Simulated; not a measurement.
**CH5AlBNS: harmonic frequencies at the relaxed geometry from a Python script**

A script is to give harmonic frequencies at the relaxed geometry; the system is CH5AlBNS. SMILES: SC[B]1[NH][AlH]1.

All numbers are computed with an electronic-structure code, driven from Python. Level of theory: B3LYP/cc-pVDZ.

## Step 1: The system

Bond lengths: S1–C2 1.747 Å, C2–B3 1.588 Å, B3–N4 1.554 Å, B3–Al5 2.104 Å, N4–Al5 1.802 Å, S1–H6 1.409 Å, C2–H7 1.100 Å, C2–H8 1.151 Å, N4–H9 1.100 Å, Al5–H10 1.566 Å. Angles (14 of 16 angles, heavy atoms first): S1–C2–B3 108.6°, C2–B3–N4 151.6°, C2–B3–Al5 151.7°, N4–B3–Al5 56.6°, B3–N4–Al5 77.3°, B3–Al5–N4 46.1°, S1–C2–H7 110.8°, S1–C2–H8 109.5°, B3–C2–H7 109.6°, B3–C2–H8 109.2°, C2–S1–H6 96.0°, B3–N4–H9 99.9°, Al5–N4–H9 105.9°, B3–Al5–H10 157.4°.

The script holds or builds the structure itself.

## Step 2: Script

freq_ch5albns.py reads:

```python
"""Vibrations and zero-point energy of CH5AlBNS."""

import itertools

import dft as az
from ase import Atoms
from ase.data import atomic_numbers, covalent_radii
import numpy as np

atoms = Atoms(["S", "C", "B", "N", "Al", "H", "H", "H", "H", "H"], positions=[
    (-1.3017, 1.3889, 1.1102),
    (-0.0366, 0.1928, 1.2539),
    (0.265, -0.4004, -0.1881),
    (0.4337, -1.5959, -1.1664),
    (0.8555, -0.1786, -2.1958),
    (-1.3482, 1.7187, 2.4789),
    (-0.3409, -0.6195, 1.9301),
    (0.9165, 0.6881, 1.667),
    (-0.6226, -1.8175, -1.3781),
    (1.2624, 0.5723, -3.5087),
])
molecule = az.Crystal.molecule_from_ase(atoms)

model = (
    molecule.calculation()
    .basis(gaussian="cc-pVDZ")
    .functional("b3lyp")
)
symbols = [site.symbol for site in molecule.cartesian_sites]
start = np.array([site.position_ang for site in molecule.cartesian_sites], dtype=float)
summary = model.relax(force_tolerance=0.003, max_steps=100).run(threads=1, backend="cpu").report
end = np.array(summary["positions_ang"])

# pairs closer than 1.2 times the sum of covalent radii, before or after
radius = [covalent_radii[atomic_numbers[s]] for s in symbols]
span = lambda where, i, j: np.linalg.norm(where[i] - where[j])
bonded = [(i, j) for i, j in itertools.combinations(range(len(symbols)), 2) if min(span(start, i, j), span(end, i, j)) < 1.2 * (radius[i] + radius[j])]
print("pair        before    after (A)")
for i, j in bonded:
    print(f"{symbols[i]}{i}-{symbols[j]}{j}".ljust(10), f"{span(start, i, j):8.4f} {span(end, i, j):8.4f}")

# frequencies need a stationary point, so they are taken at the relaxed geometry
minimum = az.Crystal.molecule()
for symbol, place in zip(symbols, end):
    minimum = minimum.atom(symbol, place.tolist())
vibrating = (
    minimum.calculation()
    .basis(gaussian="cc-pVDZ")
    .functional("b3lyp")
    .phonons(temperatures=(200, 600, 100))
)
vib = vibrating.run(threads=1, backend="cpu").report["vibrations"]
sums = vib["harmonic_sums"]
modes = [m["omega_inv_cm"] for m in sums["modes_at_gamma"] if m["rigid_motion"] == "no"]
for number, w in enumerate(modes, start=1):
    print(f"mode {number:2d} {w:9.1f} 1/cm {w / 8065.544 * 1000:8.2f} meV")
print("imaginary modes:", sum(w < 0 for w in modes), " zero-point energy:", round(sums["zero_point_energy_ev"], 4), "eV")
print("T (K)   F_vib (eV)   S_vib (meV/K)   C_vib (meV/K)")
for row in zip(sums["temperatures_k"], sums["vibrational_free_energy_ev"], vib["entropy_ev_per_k"], vib["heat_capacity_ev_per_k"]):
    print(f"{row[0]:6.1f} {row[1]:11.4f} {1000 * row[2]:13.4f} {1000 * row[3]:15.4f}")
```

## Step 3: The input behind the calls

The package turns the script's settings into the engine's input (first run):

```yaml
crystal:
  periodic: [false, false, false]
  atoms:
    - { symbol: S, position_ang: [-1.3017, 1.3889, 1.1102] }
    - { symbol: C, position_ang: [-0.0366, 0.1928, 1.2539] }
    - { symbol: B, position_ang: [0.265, -0.4004, -0.1881] }
    - { symbol: "N", position_ang: [0.4337, -1.5959, -1.1664] }
    - { symbol: Al, position_ang: [0.8555, -0.1786, -2.1958] }
    - { symbol: H, position_ang: [-1.3482, 1.7187, 2.4789] }
    - { symbol: H, position_ang: [-0.3409, -0.6195, 1.9301] }
    - { symbol: H, position_ang: [0.9165, 0.6881, 1.667] }
    - { symbol: H, position_ang: [-0.6226, -1.8175, -1.3781] }
    - { symbol: H, position_ang: [1.2624, 0.5723, -3.5087] }
basis:
  gaussian:
    orbitals: cc-pVDZ
hamiltonian:
  xc: b3lyp
relax:
  f_tol: 0.003
  max_steps: 100
```

## Step 4: Running it

Run with:

```
$ python freq_ch5albns.py
```

What it wrote:

```text
pair        before    after (A)
S0-C1        1.7469   1.8464
S0-H5        1.4086   1.3606
C1-B2        1.5881   1.5708
C1-H6        1.0999   1.1042
C1-H7        1.1508   1.1046
B2-N3        1.5539   1.4002
B2-Al4       2.1045   2.0241
N3-Al4       1.8018   1.8601
N3-H8        1.0999   1.0236
Al4-H9       1.5662   1.5865
mode  1      29.5 1/cm     3.65 meV
mode  2     103.5 1/cm    12.83 meV
mode  3     205.4 1/cm    25.46 meV
mode  4     284.6 1/cm    35.29 meV
mode  5     340.1 1/cm    42.17 meV
mode  6     424.4 1/cm    52.61 meV
mode  7     443.8 1/cm    55.02 meV
mode  8     499.4 1/cm    61.91 meV
mode  9     625.7 1/cm    77.58 meV
mode 10     695.8 1/cm    86.27 meV
mode 11     734.5 1/cm    91.07 meV
mode 12     817.5 1/cm   101.36 meV
mode 13     872.6 1/cm   108.18 meV
mode 14     956.9 1/cm   118.64 meV
mode 15    1044.7 1/cm   129.53 meV
mode 16    1091.0 1/cm   135.26 meV
mode 17    1171.3 1/cm   145.22 meV
mode 18    1389.6 1/cm   172.29 meV
mode 19    1421.3 1/cm   176.21 meV
mode 20    1899.3 1/cm   235.49 meV
mode 21    2632.5 1/cm   326.39 meV
mode 22    3017.3 1/cm   374.09 meV
mode 23    3068.2 1/cm   380.41 meV
mode 24    3449.5 1/cm   427.68 meV
imaginary modes: 0  zero-point energy: 1.6873 eV
T (K)   F_vib (eV)   S_vib (meV/K)   C_vib (meV/K)
 200.0      1.6367        0.5192          0.5412
 300.0      1.5713        0.7890          0.7997
 400.0      1.4793        1.0489          1.0090
 500.0      1.3621        1.2922          1.1708
 600.0      1.2214        1.5173          1.2969
```

It took 6.7 min on 1 thread of Arm Neoverse V1, shared host; peak memory 0.31 GiB.

## Step 5: What changed from run to run

The engine's inputs for the other runs:

Run 2, against run 1:

```diff
@@ -4,10 +4,10 @@
-    - { symbol: S, position_ang: [-1.3017, 1.3889, 1.1102] }
-    - { symbol: C, position_ang: [-0.0366, 0.1928, 1.2539] }
-    - { symbol: B, position_ang: [0.265, -0.4004, -0.1881] }
-    - { symbol: "N", position_ang: [0.4337, -1.5959, -1.1664] }
-    - { symbol: Al, position_ang: [0.8555, -0.1786, -2.1958] }
-    - { symbol: H, position_ang: [-1.3482, 1.7187, 2.4789] }
-    - { symbol: H, position_ang: [-0.3409, -0.6195, 1.9301] }
-    - { symbol: H, position_ang: [0.9165, 0.6881, 1.667] }
-    - { symbol: H, position_ang: [-0.6226, -1.8175, -1.3781] }
-    - { symbol: H, position_ang: [1.2624, 0.5723, -3.5087] }
+    - { symbol: S, position_ang: [-0.9572455937520491, 1.8224301585275933, 1.3669077178238531] }
+    - { symbol: C, position_ang: [-0.21650219314972977, 0.145530460345774, 1.1467868488586819] }
+    - { symbol: B, position_ang: [0.18369219887832364, -0.0940132597923226, -0.3531909337837855] }
+    - { symbol: "N", position_ang: [0.3937793720421939, -1.2259871842938421, -1.15006598785746] }
+    - { symbol: Al, position_ang: [0.7290265904558569, 0.21470736327329323, -2.277835807225939] }
+    - { symbol: H, position_ang: [-1.251815207887948, 1.7057681071894286, 2.6901512855348186] }
+    - { symbol: H, position_ang: [-0.9293970731649535, -0.6277164786474938, 1.483134802942171] }
+    - { symbol: H, position_ang: [0.6918118009146403, 0.06271357047764112, 1.7699695981328791] }
+    - { symbol: H, position_ang: [0.29199780478996, -2.2041132044322005, -0.8661872927744845] }
+    - { symbol: H, position_ang: [1.1477523008737056, 0.14958046735212766, -3.8066702316507373] }
@@ -19,3 +19,5 @@
-relax:
-  f_tol: 0.003
-  max_steps: 100
+phonons:
+  temperatures:
+    t_min: 200.0
+    t_max: 600.0
+    t_step: 100.0
```

## Step 6: What each run gave

The 2 runs, in the order started:

| run | kind of run | energy from run 2 (eV) | SCF cycles in all | CPU time (s) |
| --- | --- | --- | --- | --- |
| 1 | relaxation | 0.0000 | 185 | 160 |
| 2 | phonons | 0.0000 | 377 | 240 |

## Step 7: The relaxation of run 1, step by step

Relaxation path:

```csv
step,E - E(step 1) (eV),largest force component (eV/Å)
1,0.0000,3.9760
2,-1.2109,3.1295
3,-1.9436,1.5937
4,-2.1452,1.1400
5,-2.2381,1.5722
6,-2.2528,1.0930
7,-2.2859,0.4390
8,-2.3023,0.1270
9,-2.3044,0.1324
10,-2.3076,0.0995
11,-2.3097,0.0827
12,-2.3093,0.3312
13,-2.3126,0.0260
14,-2.3138,0.0919
15,-2.3143,0.0657
16,-2.3149,0.0435
17,-2.3153,0.0432
18,-2.3155,0.0456
19,-2.3156,0.0242
20,-2.3157,0.0119
21,-2.3157,0.0050
22,-2.3157,0.0042
23,-2.3157,0.0020
```

Step 1 is the start. Step 12 was tried and not accepted.

Before: Bond lengths: S1–C2 1.747 Å, C2–B3 1.588 Å, B3–N4 1.554 Å, B3–Al5 2.104 Å, N4–Al5 1.802 Å, S1–H6 1.409 Å, C2–H7 1.100 Å, C2–H8 1.151 Å, N4–H9 1.100 Å, Al5–H10 1.566 Å. Angles (14 of 16 angles, heavy atoms first): S1–C2–B3 108.6°, C2–B3–N4 151.6°, C2–B3–Al5 151.7°, N4–B3–Al5 56.6°, B3–N4–Al5 77.3°, B3–Al5–N4 46.1°, S1–C2–H7 110.8°, S1–C2–H8 109.5°, B3–C2–H7 109.6°, B3–C2–H8 109.2°, C2–S1–H6 96.0°, B3–N4–H9 99.9°, Al5–N4–H9 105.9°, B3–Al5–H10 157.4°.

After: Bond lengths: S1–C2 1.846 Å, C2–B3 1.571 Å, B3–N4 1.400 Å, B3–Al5 2.024 Å, N4–Al5 1.860 Å, S1–H6 1.361 Å, C2–H7 1.104 Å, C2–H8 1.105 Å, N4–H9 1.024 Å, Al5–H10 1.586 Å. Angles (14 of 16 angles, heavy atoms first): S1–C2–B3 110.8°, C2–B3–N4 134.8°, C2–B3–Al5 162.4°, N4–B3–Al5 62.7°, B3–N4–Al5 75.3°, B3–Al5–N4 42.0°, S1–C2–H7 109.9°, S1–C2–H8 109.3°, B3–C2–H7 110.4°, B3–C2–H8 108.5°, C2–S1–H6 97.2°, B3–N4–H9 126.9°, Al5–N4–H9 157.9°, B3–Al5–H10 168.9°.

## Step 8: Harmonic frequencies

Frequencies (cm⁻¹; negative: imaginary): 29, 103, 205, 285, 340, 424, 444, 499, 626, 696, 735, 818, 873, 957, 1045, 1091, 1171, 1390, 1421, 1899, 2633, 3017, 3068, 3450.

## Step 9: Results

| quantity | value |
| --- | --- |
| runs compared | 2 |
| moves of the relaxation of run 1 | 21 |
| energy gained in run 1 | 2.316 eV |
| last largest force component of run 1 | 0.0020 eV/Å |
| highest frequency | 3450 cm⁻¹ |
| imaginary modes | 0 |
| zero-point energy | 1.687 eV |

In words: Run 1: The relaxation took 21 moves; the largest shift is 1.117 Å, of atom 9 (H). So large a move can change the bonding: the results belong to the relaxed structure. All frequencies are real, so the geometry is a minimum. The values are harmonic; measured fundamentals also hold anharmonic shifts, mostly downward for stretches. The frequencies are harmonic and unscaled, in a modest basis. b3lyp holds the VWN-RPA fit, as in Gaussian; the form of ORCA and Turbomole is b3lyp5.
